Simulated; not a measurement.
# Al: the cost of one run

Method: DFT PBE, scalar-relativistic, plane waves, PAW.

4 further runs of the same task are left out: 1 that didn't finish, 3 set aside as unsound or not needed.

## 1. The starting structure

Symmetry: Fm-3m, No. 225, cubic system. The conventional cell has a = 4.042 Å, b = 4.042 Å, c = 4.042 Å, α = 90.00°, β = 90.00°, γ = 90.00°. Around Al (site symmetry m-3m) lie 12 Al at 2.86 Å.

Coordinates:

```
Al
1.0
     0.00000    2.02081    2.02081
     2.02081    0.00000    2.02081
     2.02081    2.02081    0.00000
Al
1
Direct
  0.00000 0.00000 0.00000
```

It goes back to an entry of the Materials Project.

This cell was relaxed beforehand with the same method: volume 16.50 Å³/atom, gap on the mesh none (metal).

The other end member, In, was computed beforehand with the same settings: E(σ→0) = -5597.8447 eV for 1 atoms, gap none (metal).

## 2. The supercell

All compositions use one supercell of 8 atoms, with rows 2 -2 0; 2 0 -2; 2 0 0 in vectors of the cell above. It holds 8 Al sites. Each start interpolates cell and positions linearly between the end members.

## 3. End member Al in the supercell

The input, input.yaml:

```yaml
crystal:
  lattice:
    - [-4.0416209214, 4.0416209214, 0.0]
    - [-4.0416209214, 0.0, 4.0416209214]
    - [0.0, 4.0416209214, 4.0416209214]
  atoms:
    - { symbol: Al, position: [0.0, 0.0, 0.0] }
    - { symbol: Al, position: [0.5, 0.0, 0.0] }
    - { symbol: Al, position: [0.0, 0.5, 0.0] }
    - { symbol: Al, position: [0.0, 0.0, 0.5] }
    - { symbol: Al, position: [0.5, 0.5, 0.0] }
    - { symbol: Al, position: [0.5, 0.0, 0.5] }
    - { symbol: Al, position: [0.0, 0.5, 0.5] }
    - { symbol: Al, position: [0.5, 0.5, 0.5] }
basis:
  ecutwfc: 420
kpoints:
  mp_grid: { grid: [8, 8, 8] }
hamiltonian:
  xc: pbe
scf:
  occupations: { method: gaussian, width: 0.1 }
output:
  forces: true
  stress: true
  eigenvalues: true
relax:
  adjacent_minimum: "off"
  f_tol: 0.015
  max_steps: 60
  cell: { stress_tol: 0.15 }
```

Started as:

```bash
dft run input.yaml --threads 1 --pin off --max-ram 2560MiB --backend cpu --events-out ev --progress --plain --runs-dir out
```

What time and memory should one allow on 1 thread of Intel Xeon 6975P-C (Granite Rapids), shared host?

About 4.8 s, with a peak of 0.45 GiB.
